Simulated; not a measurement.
C3H5AsO, SMILES [AsH2]C=C1CO1, a ladder of methods at one geometry

Program: the Python package of the program (0.2.0).

Run as a notebook:

**Cell 1**
```python
from pathlib import Path

import dft
import numpy as np
```

**Cell 2**
```python
BASIS = "def2-SVP"

geometry_ang = [
    ("As", (-0.0631, -1.9166, 1.3826)),
    ("C", (-0.5617, -0.1688, 0.5603)),
    ("C", (0.2975, 0.4611, -0.2089)),
    ("C", (0.7988, 1.5231, -0.9908)),
    ("O", (1.6837, 0.5415, -0.8557)),
    ("H", (-1.6041, -2.1385, 1.7419)),
    ("H", (-0.1965, -2.6139, 0.0039)),
    ("H", (-1.4931, 0.2916, 0.7211)),
    ("H", (0.2675, 1.5289, -1.954)),
    ("H", (0.9541, 2.4405, -0.3976)),
]
molecule = dft.Crystal.molecule()
for symbol, xyz in geometry_ang:
    molecule = molecule.atom(symbol, xyz)
```

**Cell 3**
```python
calculation = molecule.calculation().basis(gaussian=BASIS)
```

**Cell 4**
```python
print("functional    E (Ha)        dipole (D)   HOMO (eV)  LUMO (eV)")
for name in ["lda", "pbe", "revpbe", "lc_wpbe", "b3lyp"]:
    data = calculation.functional(name).forces().orbitals().run(threads=1, runs_dir="runs").report
    lines = Path(data["orbitals_path"]).read_text().splitlines()
    field_of = lambda key: [line.split("=")[1].strip() for line in lines if line.startswith(key)]
    orbitals = [(27.211386 * float(e), s, float(n)) for e, s, n in zip(field_of("Ene="), field_of("Spin="), field_of("Occup="))]
    homo = max(e for e, _, n in orbitals if n > 0.5)
    lumo = min(e for e, _, n in orbitals if n < 0.5)
    dipole = 4.803205 * np.linalg.norm(data["charge_distribution"]["dipole_moment_e_ang"])
    print(f"{name:10s} {data['free_energy_ev'] / 27.211386246:14.6f} {dipole:9.3f} {homo:11.3f} {lumo:10.3f}")
```
Output:
```text
functional    E (Ha)        dipole (D)   HOMO (eV)  LUMO (eV)
lda          -2422.961932     1.944      -6.052     -1.125
pbe          -2427.311966     1.805      -5.928     -0.944
revpbe       -2427.650884     1.775      -5.888     -0.879
lc_wpbe      -2427.445034     2.122      -9.788      2.248
b3lyp        -2427.915182     1.919      -6.917     -0.230
```

Caveats:
- Total energies depend on the basis set; only differences at equal settings carry meaning.
- The geometry is a force-field or estimated start, not a minimum of this method, and the basis set is short of its limit. A lower total doesn't mark the better method: functionals have no common bound, and MP2 and coupled cluster aren't variational.
- b3lyp holds the VWN-RPA fit, as in Gaussian; the form of ORCA and Turbomole is b3lyp5.
- Levels such as HOMO and LUMO are orbital energies: with these approximate functionals they aren't the ionisation energy and electron affinity, and their gap isn't the fundamental gap.
- Wall time of the script: 11 s on 1 thread of AMD EPYC 9R45 (Zen 5) (shared host), peak memory 0.33 GiB.

(Lines on the test bed's own set-up are left out of the output.)
